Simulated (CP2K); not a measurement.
# CH6BSb (SMILES B[CH2][SbH2]) at GFN1-xTB

What is the vertical electron affinity of CH6BSb at GFN1-xTB? 

Program for the calculation: CP2K 2026.2.

3 further runs of the same task are left out: 1 that didn't finish, 2 set aside as unsound or not needed.

## (1) The system as given

CH6BSb has 9 atoms, charge 0, and is taken as a singlet. As SMILES, `B[CH2][SbH2]`. The shape comes from GFN2-xTB, which is rough for such elements, and wasn't checked as a minimum. This is one conformer, not always the lowest.

Bond lengths: B1–C2 1.534 Å, C2–Sb3 2.210 Å, B1–H4 1.171 Å, B1–H5 1.172 Å, C2–H6 1.086 Å, C2–H7 1.088 Å, Sb3–H8 1.713 Å, Sb3–H9 1.704 Å. Some angles: B1–C2–Sb3 103.7°, B1–C2–H6 117.1°, B1–C2–H7 116.1°, Sb3–C2–H6 105.1°, Sb3–C2–H7 103.5°, C2–B1–H4 120.4°, C2–B1–H5 120.1°, C2–Sb3–H8 90.6°, C2–Sb3–H9 93.0°, H6–C2–H7 109.6°.

## (2) A single-point energy at GFN1-xTB

File qs.inp:

```
&GLOBAL
 PROJECT_NAME qs
 RUN_TYPE ENERGY
 PRINT_LEVEL MEDIUM
&END GLOBAL

&FORCE_EVAL
 METHOD QUICKSTEP
 &DFT
  &QS
   METHOD XTB
   EPS_DEFAULT 1.0E-10
   &XTB
    GFN_TYPE TBLITE
    &TBLITE
     METHOD GFN1
    &END TBLITE
    CHECK_ATOMIC_CHARGES F
   &END XTB
  &END QS
  &POISSON
   PERIODIC NONE
   POISSON_SOLVER ANALYTIC
  &END POISSON
  &SCF
   SCF_GUESS ATOMIC
   EPS_SCF 1.0E-06
   MAX_SCF 150
   ADDED_MOS 2
   &DIAGONALIZATION
    ALGORITHM STANDARD
   &END DIAGONALIZATION
   &MIXING
    METHOD DIRECT_P_MIXING
    ALPHA 0.4
   &END MIXING
   &SMEAR ON
    METHOD FERMI_DIRAC
    ELECTRONIC_TEMPERATURE [K] 300
   &END SMEAR
  &END SCF
  &PRINT
   &MOMENTS
    PERIODIC F
    REFERENCE COM
    MAX_MOMENT 1
   &END MOMENTS
   &MO ON
    ENERGIES T
    OCCUPATION_NUMBERS T
    NDIGITS 6
    &EACH
     QS_SCF 0
    &END EACH
    ADD_LAST NUMERIC
   &END MO
   &HIRSHFELD OFF
   &END HIRSHFELD
  &END PRINT
 &END DFT
 &SUBSYS
  &CELL
   ABC 12.4 12.9 14
   PERIODIC NONE
  &END CELL
  &COORD
   UNIT bohr
   B     -1.2562521     0.6607805    -2.3871209
   C      1.0444894     0.4616412    -0.6357606
   Sb    -0.6335496     0.1950197     3.1784438
   H     -2.1713709    -1.1608021    -3.2472676
   H     -2.2058962     2.6270595    -2.7546349
   H      2.2168377    -1.2119947    -0.8214450
   H      2.2389853     2.1304583    -0.5200715
   H      2.1981861    -0.8011116     4.3894369
   H     -1.4314297    -2.9010320     2.7983820
  &END COORD
  &TOPOLOGY
   &CENTER_COORDINATES
   &END CENTER_COORDINATES
  &END TOPOLOGY
 &END SUBSYS
&END FORCE_EVAL
```

Command:

```bash
OMP_NUM_THREADS=1 cp2k.psmp -i qs.inp -o qs.out
```

Log:

```text
CP2K| version string:                                       CP2K version 2026.2
[...]
 GLOBAL| Method name                                                        CP2K
[...]
 GLOBAL| Run type                                                         ENERGY
[...]
                             - Atoms:                                          9
[...]
                             - Spherical basis functions:                     29
[...]
 Number of electrons:                                                         18
[...]
  *** SCF run converged in    12 steps ***
[...]
  Fermi energy:                                                -0.29635112633951
[...]
 TB_DIPOLE| Moment [Debye]         -0.21806005       0.49624446       1.66911805
 TB_DIPOLE| Derivative [a.u.]       0.00000000       0.00000000       0.00000000
[...]
 ENERGY| Total FORCE_EVAL ( QS ) energy [hartree]             -9.222162871972532
[...]
```

It took 0.93 s on 1 thread of Intel Xeon 6975P-C (Granite Rapids), shared host; peak memory 0.19 GiB.

## (3) The doublet anion, same level

File gas.inp:

```
&global
 project_name gas
 run_type ENERGY
 print_level MEDIUM
&end global

&force_eval
 method Quickstep
 &dft
  charge -1
  multiplicity 2
  uks T
  &qs
   method XTB
   eps_default 1.0E-10
   &xtb
    gfn_type TBLITE
    &tblite
     method GFN1
    &end tblite
    check_atomic_charges F
   &end xtb
  &end qs
  &poisson
   periodic NONE
   poisson_solver ANALYTIC
  &end poisson
  &scf
   scf_guess ATOMIC
   eps_scf 1.0E-06
   max_scf 150
   added_mos 2
   &diagonalization
    algorithm STANDARD
   &end diagonalization
   &mixing
    method DIRECT_P_MIXING
    alpha 0.4
   &end mixing
   &smear ON
    method FERMI_DIRAC
    electronic_temperature [K] 300
   &end smear
  &end scf
  &print
   &moments
    periodic F
    reference COM
    max_moment 1
   &end moments
   &mo ON
    energies T
    occupation_numbers T
    ndigits 6
    &each
     qs_scf 0
    &end each
    add_last NUMERIC
   &end mo
   &hirshfeld OFF
   &end hirshfeld
  &end print
 &end dft
 &subsys
  &cell
   abc 12.4 12.9 14
   periodic NONE
  &end cell
  &coord
   UNIT bohr
   B     -1.2562521     0.6607805    -2.3871209
   C      1.0444894     0.4616412    -0.6357606
   Sb    -0.6335496     0.1950197     3.1784438
   H     -2.1713709    -1.1608021    -3.2472676
   H     -2.2058962     2.6270595    -2.7546349
   H      2.2168377    -1.2119947    -0.8214450
   H      2.2389853     2.1304583    -0.5200715
   H      2.1981861    -0.8011116     4.3894369
   H     -1.4314297    -2.9010320     2.7983820
  &end coord
  &topology
   &center_coordinates
   &end center_coordinates
  &end topology
 &end subsys
&end force_eval
```

Command:

```bash
OMP_NUM_THREADS=1 cp2k.psmp -i gas.inp > gas.out 2>&1
```

Log:

```text
CP2K| version string:                                       CP2K version 2026.2
[...]
 GLOBAL| Method name                                                        CP2K
[...]
 GLOBAL| Run type                                                         ENERGY
[...]
                             - Atoms:                                          9
[...]
                             - Spherical basis functions:                     29
[...]
 Number of electrons:                                                         10
[...]
  *** SCF run converged in    19 steps ***
[...]
  Fermi energy:                                                -0.02894000505083
[...]
 TB_DIPOLE| Moment [Debye]         -0.36581440       0.86645506       7.73773905
 TB_DIPOLE| Derivative [a.u.]       0.00000000       0.00000000       0.00000000
[...]
 ENERGY| Total FORCE_EVAL ( QS ) energy [hartree]             -9.370856780387271
[...]
```

It took 0.93 s on 1 thread of Intel Xeon 6975P-C (Granite Rapids), shared host; peak memory 0.19 GiB.

## (4) Summary of results

Level: GFN1-xTB.

| quantity | value |
| --- | --- |
| singlet CH6BSb: total energy | -9.22216 Eh |
| singlet CH6BSb: dipole moment (from atomic charges alone) | 1.75 D |
| singlet CH6BSb: HOMO energy | -11.62 eV |
| singlet CH6BSb: LUMO energy | -7.17 eV |
| singlet CH6BSb: HOMO–LUMO gap | 4.46 eV |
| doublet anion: total energy | -9.37086 Eh |
| doublet anion: HOMO energy (highest over α and β) | -1.04 eV |
| doublet anion: LUMO energy (lowest over α and β) | -0.54 eV |
| vertical electron affinity (to the doublet anion) | 4.046 eV |

At fixed nuclei the extra electron is bound by 4.05 eV (390 kJ/mol). A minimal valence basis can't be trusted even for the sign of an electron affinity. No empirical shift is applied, and without it xTB methods put this difference several eV too high. The dipole (singlet CH6BSb) comes from point charges on the atoms alone, without atomic dipoles, so it is partial.
